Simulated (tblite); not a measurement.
# IPEA1-xTB run of BSi2N2H11 (SMILES [NH3+][BH2-]N([SiH3])[SiH3])

Aim: the solvation energy at fixed shape (ALPB, water) of BSi2N2H11 at IPEA1-xTB, from 2 runs. The job is set up through a Python script.

The results are computed with tblite 0.8.0.

4 further runs of the same task are left out: 1 that didn't finish, 3 set aside as unsound or not needed.

### Step 1. Starting point

BSi2N2H11 has 16 atoms, charge 0, and is taken as a singlet. SMILES: `[NH3+][BH2-]N([SiH3])[SiH3]`. The shape is that of a GFN2-xTB optimisation. This is one conformer, not always the lowest.

Bond lengths: N1–B2 1.686 Å, B2–N3 1.515 Å, N3–Si4 1.728 Å, N3–Si5 1.727 Å, N1–H6 1.014 Å, N1–H7 1.014 Å, N1–H8 1.014 Å, B2–H9 1.188 Å, B2–H10 1.187 Å, Si4–H11 1.464 Å, Si4–H12 1.485 Å, Si4–H13 1.462 Å, Si5–H14 1.464 Å, Si5–H15 1.463 Å, Si5–H16 1.485 Å. Some angles: N1–B2–N3 103.9°, B2–N3–Si4 120.2°, B2–N3–Si5 120.4°, Si4–N3–Si5 118.7°, N1–B2–H9 104.6°, N1–B2–H10 104.7°, N3–B2–H9 113.7°, N3–B2–H10 113.7°, B2–N1–H6 106.6°, B2–N1–H7 111.5°.

### Step 2. A calculation of the kind “dissociation” at IPEA1-xTB

molecule.sdf

```

     RDKit          3D

 16 15  0  0  0  0  0  0  0  0999 V2000
    0.0900   -1.8466   -0.6980 N   0  0  0  0  0  0  0  0  0  0  0  0
    1.1062   -0.6989    0.0029 B   0  0  0  0  0  0  0  0  0  0  0  0
    0.1999    0.4902    0.2456 N   0  0  0  0  0  0  0  0  0  0  0  0
   -0.0329    1.6734   -0.9914 Si  0  0  0  0  0  4  0  0  0  0  0  0
   -0.7938    0.5582    1.6568 Si  0  0  0  0  0  4  0  0  0  0  0  0
   -0.6627   -2.0082   -0.0379 H   0  0  0  0  0  0  0  0  0  0  0  0
    0.5876   -2.7059   -0.9043 H   0  0  0  0  0  0  0  0  0  0  0  0
   -0.2819   -1.4302   -1.5450 H   0  0  0  0  0  0  0  0  0  0  0  0
    1.4976   -1.2132    0.9997 H   0  0  0  0  0  0  0  0  0  0  0  0
    1.9456   -0.5012   -0.8134 H   0  0  0  0  0  0  0  0  0  0  0  0
   -0.2442    2.9943   -0.3972 H   0  0  0  0  0  0  0  0  0  0  0  0
   -1.2307    1.3338   -1.8017 H   0  0  0  0  0  0  0  0  0  0  0  0
    1.1215    1.6807   -1.8877 H   0  0  0  0  0  0  0  0  0  0  0  0
   -0.8522    1.9215    2.1877 H   0  0  0  0  0  0  0  0  0  0  0  0
   -0.2749   -0.3738    2.6583 H   0  0  0  0  0  0  0  0  0  0  0  0
   -2.1754    0.1258    1.3256 H   0  0  0  0  0  0  0  0  0  0  0  0
  2  1  1  0
  3  2  1  0
  4  3  1  0
  5  3  1  0
  6  1  1  0
  7  1  1  0
  8  1  1  0
  9  2  1  0
 10  2  1  0
 11  4  1  0
 12  4  1  0
 13  4  1  0
 14  5  1  0
 15  5  1  0
 16  5  1  0
M  CHG  2   1   1   2  -1
M  END
$$$$
```

job.py

```python
# IPEA1-xTB bond snapping energies
import json
import numpy as np
from tblite.interface import Calculator
from rdkit import Chem

mol = Chem.MolFromMolFile("molecule.sdf", removeHs=False, sanitize=False)
symbols = [a.GetSymbol() for a in mol.GetAtoms()]
numbers = np.array([a.GetAtomicNum() for a in mol.GetAtoms()])
positions = mol.GetConformer().GetPositions() / 0.52917721

def run(atoms, charge, uhf):
    calculator = Calculator("IPEA1-xTB", numbers[atoms], positions[atoms], charge=charge, uhf=uhf)
    calculator.set("verbosity", 0)
    calculator.add("spin-polarization", 1.0)
    return calculator.singlepoint()

res = run(list(range(len(numbers))), 0, 0)
a, b = [0, 1, 2, 3, 4, 5, 6, 7, 9, 10, 11, 12, 13, 14, 15], [8]  # atoms on either side of the bond
channels = [[0, 1, 0, 1], [1, 0, -1, 0]]  # charge and unpaired electrons of a, then of b
print(f"whole molecule: E = {res.get('energy'):.8f} Eh")
print("fragment a:", " ".join(symbols[i] for i in a), "  fragment b:", " ".join(symbols[i] for i in b))
de = []
for qa, na, qb, nb in channels:
    ea, eb = run(a, qa, na).get("energy"), run(b, qb, nb).get("energy")
    de.append(float(ea + eb - res.get("energy")))
    print(f"a({qa:+d}, {na}) + b({qb:+d}, {nb}): E(a) = {ea:.6f}, E(b) = {eb:.6f} Eh, snapping energy {de[-1] * 627.5095:.3f} kcal/mol")
out = {k: np.asarray(res.get(k)).tolist() for k in ("energy", "gradient", "charges", "dipole", "orbital-energies", "orbital-occupations")}
out.update(symbols=symbols, positions=(positions * 0.529177210903).tolist(), snap=de)
json.dump(out, open("results.json", "w"))
```

Started as:

```bash
$ python job.py
```

What it wrote:

```text
whole molecule: E = -19.41259066 Eh
fragment a: N B N Si Si H H H H H H H H H H   fragment b: H
a(+0, 1) + b(+0, 1): E(a) = -18.718144, E(b) = -0.422487 Eh, snapping energy 170.657 kcal/mol
a(+1, 0) + b(-1, 0): E(a) = -18.314357, E(b) = -0.620929 Eh, snapping energy 299.513 kcal/mol
```

It took 0.69 s on 1 thread of AMD EPYC (Zen 3), shared host; peak memory 0.069 GiB.

### Step 3. A calculation of the kind “dissociation” at IPEA1-xTB (ALPB water)

calc.py

```python
import json
import numpy as np
from tblite.interface import Calculator
from tblite.interface import symbols_to_numbers

geometry = """
N      0.090050    -1.846590    -0.698050
B      1.106210    -0.698900     0.002930
N      0.199920     0.490240     0.245640
Si    -0.032910     1.673410    -0.991360
Si    -0.793800     0.558230     1.656750
H     -0.662660    -2.008200    -0.037900
H      0.587610    -2.705900    -0.904260
H     -0.281890    -1.430230    -1.545030
H      1.497620    -1.213170     0.999710
H      1.945650    -0.501200    -0.813410
H     -0.244240     2.994340    -0.397220
H     -1.230670     1.333750    -1.801660
H      1.121540     1.680730    -1.887740
H     -0.852170     1.921500     2.187720
H     -0.274910    -0.373820     2.658310
H     -2.175370     0.125820     1.325550
"""
lines = [l.split() for l in geometry.strip().splitlines()]
symbols = [l[0] for l in lines]
numbers = np.array(symbols_to_numbers(symbols))
positions = np.array([l[1:4] for l in lines], float) / 0.529177210903

def run(atoms, charge, uhf):
    calculator = Calculator("IPEA1-xTB", numbers[atoms], positions[atoms], charge=charge, uhf=uhf)
    calculator.set("verbosity", 0)
    calculator.add("spin-polarization", 1.0)
    calculator.add("alpb-solvation", "water")
    return calculator.singlepoint()

result = run(list(range(len(numbers))), 0, 0)
a, b = [0, 1, 2, 3, 4, 5, 7, 8, 9, 10, 11, 12, 13, 14, 15], [6]  # atoms on either side of the bond
channels = [[0, 1, 0, 1], [1, 0, -1, 0]]  # charge and unpaired electrons of a, then of b
print(f"whole molecule: E = {result.get('energy'):.8f} Eh")
print("fragment a:", " ".join(symbols[i] for i in a), "  fragment b:", " ".join(symbols[i] for i in b))
de = []
for qa, na, qb, nb in channels:
    ea, eb = run(a, qa, na).get("energy"), run(b, qb, nb).get("energy")
    de.append(float(ea + eb - result.get("energy")))
    print(f"a({qa:+d}, {na}) + b({qb:+d}, {nb}): E(a) = {ea:.6f}, E(b) = {eb:.6f} Eh, snapping energy {de[-1] * 27.211386:.3f} eV")
out = {k: np.asarray(result.get(k)).tolist() for k in ("energy", "gradient", "charges", "dipole", "orbital-energies", "orbital-occupations")}
out.update(symbols=symbols, positions=(positions * 0.529177210903).tolist(), snap=de)
json.dump(out, open("results.json", "w"))
```

Started as:

```bash
$ python calc.py
```

What it wrote:

```text
whole molecule: E = -19.42295093 Eh
fragment a: N B N Si Si H H H H H H H H H H   fragment b: H
a(+0, 1) + b(+0, 1): E(a) = -18.737414, E(b) = -0.419363 Eh, snapping energy 7.243 eV
a(+1, 0) + b(-1, 0): E(a) = -18.279872, E(b) = -0.813461 Eh, snapping energy 8.969 eV
```

It took 0.58 s on 1 thread of AMD EPYC (Zen 3), shared host; peak memory 0.069 GiB.

### Step 4. What came out

Level: IPEA1-xTB.

```
                                        quantity         value
                         gas phase: total energy  -19.41259 Eh
                        gas phase: dipole moment        6.63 D
                          gas phase: HOMO energy     -11.91 eV
                          gas phase: LUMO energy      -7.56 eV
                        gas phase: HOMO–LUMO gap       4.35 eV
             gas phase: largest force on an atom    2.497 eV/Å
                       ALPB, water: total energy  -19.42295 Eh
                      ALPB, water: dipole moment        7.00 D
                        ALPB, water: HOMO energy     -11.77 eV
                        ALPB, water: LUMO energy      -6.74 eV
                      ALPB, water: HOMO–LUMO gap       5.04 eV
           ALPB, water: largest force on an atom    2.723 eV/Å
energy change from gas to solvent at fixed shape     -0.282 eV
```

The solvent model (ALPB, water) lowers the energy by 0.28 eV (−27.2 kJ/mol) at the same shape. The largest force (ALPB, water) is 2.72 eV/Å: the shape isn't a stationary point for this species at this level. The largest force (gas phase) is 2.50 eV/Å: the shape isn't a stationary point for this species at this level. Mulliken charges (gas phase) run from -0.25 on N3 to +0.21 on Si4. Mulliken charges (ALPB, water) run from -0.25 on N3 to +0.23 on H7.
